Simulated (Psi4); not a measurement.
# ZrCl4 (zirconium tetrachloride): MP3/def2-SVP (core potential)

Aim: the energy change on altering one bond length of ZrCl4 (zirconium tetrachloride) at MP3/def2-SVP (core potential), from 2 runs. 

The results are computed with Psi4 1.11.

12 further runs of the same task are left out: 11 that didn't finish, 1 set aside as unsound or not needed.

## (1) The structure to begin with

ZrCl4: 5 atoms, total charge 0, spin state singlet. SMILES: `Cl[Zr](Cl)(Cl)Cl`. Geometry: relaxed at PBE0-D4/def2-TZVP.

Bond lengths: Cl1–Zr2 2.316 Å, Zr2–Cl3 2.316 Å, Zr2–Cl4 2.316 Å, Zr2–Cl5 2.316 Å. Angles: Cl1–Zr2–Cl3 109.5°, Cl1–Zr2–Cl4 109.5°, Cl1–Zr2–Cl5 109.5°, Cl3–Zr2–Cl4 109.5°, Cl3–Zr2–Cl5 109.5°, Cl4–Zr2–Cl5 109.5°.

## (2) A single-point energy at MP3/def2-SVP (core potential)

File cl4zr.dat:

```
memory 2200 MB

molecule mol {
  Cl    -0.109970    -0.230800     2.301810
  Zr     0.000020     0.000000    -0.000020
  Cl     1.545400    -1.499220    -0.853260
  Cl    -2.081750    -0.430080    -0.919260
  Cl     0.646280     2.160110    -0.529270
  units angstrom
  symmetry c1
}

set basis def2-SVP
set puream true
set e_convergence 1e-09
set d_convergence 1e-08
set scf_type pk
set num_frozen_docc 20
set mp_type conv

energy("mp3")
```

Run with:

```bash
$ psi4 cl4zr.dat cl4zr.out -n 1
```

cl4zr.out:

```text
[...]
    !!!  WARNING: ECP capability is in beta. Please check occupations closely.  !!!
[...]
  Running in c1 symmetry.
[...]
  Nuclear repulsion =  429.068127939897408
[...]
  Multiplicity = 1
[...]
  Nalpha       = 40
  Nbeta        = 40
[...]
    Number of basis functions: 103
[...]
   @RHF iter   1: -1884.13864835464619   -7.48753e-01   4.13259e-03 ADIIS/DIIS
[...]
   @RHF iter  12: -1884.28659232502650   -8.41283e-12   5.35109e-09 DIIS
[...]
    Orbital Energies [Eh]
    ---------------------
    Doubly Occupied:
       1A   -104.813950     2A   -104.813911     3A   -104.813909
       4A   -104.813909     5A    -10.578502     6A    -10.578499
       7A    -10.578498     8A    -10.578497     9A     -8.052343
      10A     -8.052330    11A     -8.052329    12A     -8.052328
      13A     -8.050632    14A     -8.050632    15A     -8.050622
      16A     -8.050622    17A     -8.050621    18A     -8.050613
      19A     -8.050613    20A     -8.050612    21A     -2.680659
      22A     -1.657299    23A     -1.657298    24A     -1.657298
      25A     -1.105470    26A     -1.090460    27A     -1.090458
      28A     -1.090457    29A     -0.551035    30A     -0.542995
      31A     -0.542993    32A     -0.542991    33A     -0.524012
      34A     -0.524011    35A     -0.503842    36A     -0.503841
[...]
  @RHF Final Energy: -1884.28659232502650
   => Energetics <=
    Nuclear Repulsion Energy =            429.0681279398974084
    One-Electron Energy =               -3473.9344852368853935
    Two-Electron Energy =                1160.5797649719615947
    Total Energy =                      -1884.2865923250265041
[...]
 Multipole Moments:
 ------------------------------------------------------------------------------------
     Multipole            Electronic (a.u.)      Nuclear  (a.u.)        Total (a.u.)
 ------------------------------------------------------------------------------------
 L = 1.  Multiply by 2.5417464519 to convert [e a0] to [Debye]
 Dipole X            :          0.0011196           -0.0010942            0.0000254
 Dipole Y            :         -0.0000943            0.0000912           -0.0000032
 Dipole Z            :         -0.0009648            0.0009118           -0.0000529
 Magnitude           :                                                    0.0000588
[...]
	SCS-MP2 Total Energy (a.u.)        : -1885.01428177571893
	SOS-MP2 Total Energy (a.u.)        : -1884.99394676413135
[...]
	SOS-PI-MP2 Total Energy (a.u.)     : -1885.04835864406255
[...]
	MP2 Total Energy (a.u.)            : -1885.05495179889363
[...]
	SCS-MP3 Total Energy (a.u.)        : -1885.02155238908927
[...]
	MP3 Total Energy (a.u.)            : -1885.08403425237452
[...]
```

Run time: 17 s. Hardware: 1 thread of Intel Xeon Platinum 8259CL at 2.50GHz (Skylake/Cascade Lake), shared host; peak memory 0.8 GiB.

## (3) The distorted shape at the same level

File job.inp:

```
memory 2200 mb

molecule m {
  Cl
  Zr 1 R2
  Cl 2 R3 1 A3
  Cl 2 R4 1 A4 3 D4
  Cl 2 R5 1 A5 3 D5

  R2 = 2.315985
  R3 = 2.316005
  A3 = 109.47151
  R4 = 2.6634
  A4 = 109.4687
  D4 = 119.99965
  R5 = 2.315995
  A5 = 109.47057
  D5 = -120.00302
  symmetry c1
  no_reorient
  no_com
}

set globals {
  puream true
  e_convergence 1e-09
  d_convergence 1e-08
  scf_type pk
  num_frozen_docc 20
  mp_type conv
}

result, w = energy('mp3/def2-SVP', return_wfn=True)
```

Run with:

```bash
$ psi4 -i job.inp -o job.out -n 1
```

job.out:

```text
[...]
    !!!  WARNING: ECP capability is in beta. Please check occupations closely.  !!!
[...]
  Running in c1 symmetry.
[...]
  Nuclear repulsion =  414.386551349843160
[...]
  Multiplicity = 1
[...]
  Nalpha       = 40
  Nbeta        = 40
[...]
    Number of basis functions: 103
[...]
   @RHF iter   1: -1884.10036693382381   -9.41555e-01   4.34608e-03 ADIIS/DIIS
[...]
   @RHF iter  12: -1884.26781585776098   -2.54659e-11   8.78195e-09 DIIS
[...]
    Orbital Energies [Eh]
    ---------------------
    Doubly Occupied:
       1A   -104.829407     2A   -104.829377     3A   -104.829376
       4A   -104.776454     5A    -10.593752     6A    -10.593750
       7A    -10.593749     8A    -10.535689     9A     -8.067552
      10A     -8.067542    11A     -8.067541    12A     -8.065834
      13A     -8.065833    14A     -8.065832    15A     -8.065801
      16A     -8.065800    17A     -8.065789    18A     -8.009682
      19A     -8.008283    20A     -8.008283    21A     -2.707012
      22A     -1.682788    23A     -1.682787    24A     -1.672488
      25A     -1.115741    26A     -1.104417    27A     -1.104416
      28A     -1.040408    29A     -0.563088    30A     -0.556532
      31A     -0.556529    32A     -0.530903    33A     -0.530901
      34A     -0.521186    35A     -0.504544    36A     -0.504543
[...]
  @RHF Final Energy: -1884.26781585776098
   => Energetics <=
    Nuclear Repulsion Energy =            414.3865513498431596
    One-Electron Energy =               -3444.4117086163264503
    Two-Electron Energy =                1145.7573414087223682
    Total Energy =                      -1884.2678158577609793
[...]
 Multipole Moments:
 ------------------------------------------------------------------------------------
     Multipole            Electronic (a.u.)      Nuclear  (a.u.)        Total (a.u.)
 ------------------------------------------------------------------------------------
 L = 1.  Multiply by 2.5417464519 to convert [e a0] to [Debye]
 Dipole X            :         -3.2777888            2.5873306           -0.6904582
 Dipole Y            :         -1.8929140            1.4942699           -0.3986441
 Dipole Z            :         -1.3367081            1.0549216           -0.2817866
 Magnitude           :                                                    0.8456083
[...]
	SCS-MP2 Total Energy (a.u.)        : -1884.99122731312582
	SOS-MP2 Total Energy (a.u.)        : -1884.97159701112082
[...]
	SOS-PI-MP2 Total Energy (a.u.)     : -1885.02573402291773
[...]
	MP2 Total Energy (a.u.)            : -1885.03048791713536
[...]
	SCS-MP3 Total Energy (a.u.)        : -1884.99870644089583
[...]
	MP3 Total Energy (a.u.)            : -1885.06040442821518
[...]
```

It took 15 s on 1 thread of Intel Xeon Platinum 8259CL at 2.50GHz (Skylake/Cascade Lake), shared host; peak memory 0.79 GiB.

## (4) Results

Level: MP3/def2-SVP (core potential), 20 core orbitals frozen.

| quantity | value |
| --- | --- |
| first shape: total energy | -1885.08403 Eh |
| first shape: HOMO energy (Hartree–Fock orbitals) | -13.01 eV |
| first shape: LUMO energy (Hartree–Fock orbitals) | 1.03 eV |
| first shape: HOMO–LUMO gap (Hartree–Fock orbitals) | 14.04 eV |
| first shape: correlation energy (20 core orbitals frozen) | -797.4 mEh |
| distorted shape: total energy | -1885.06040 Eh |
| distorted shape: HOMO energy (Hartree–Fock orbitals) | -12.12 eV |
| distorted shape: LUMO energy (Hartree–Fock orbitals) | 0.36 eV |
| distorted shape: HOMO–LUMO gap (Hartree–Fock orbitals) | 12.48 eV |
| distorted shape: correlation energy (20 core orbitals frozen) | -792.6 mEh |
| energy change with the Zr2–Cl4 bond stretched from 2.316 to 2.663 Å | 0.643 eV |

What this shows: With the Zr2–Cl4 bond stretched from 2.316 to 2.663 Å the energy rises by 0.64 eV (62.0 kJ/mol). The first shape isn't relaxed at this level, so the change isn't measured from a minimum.
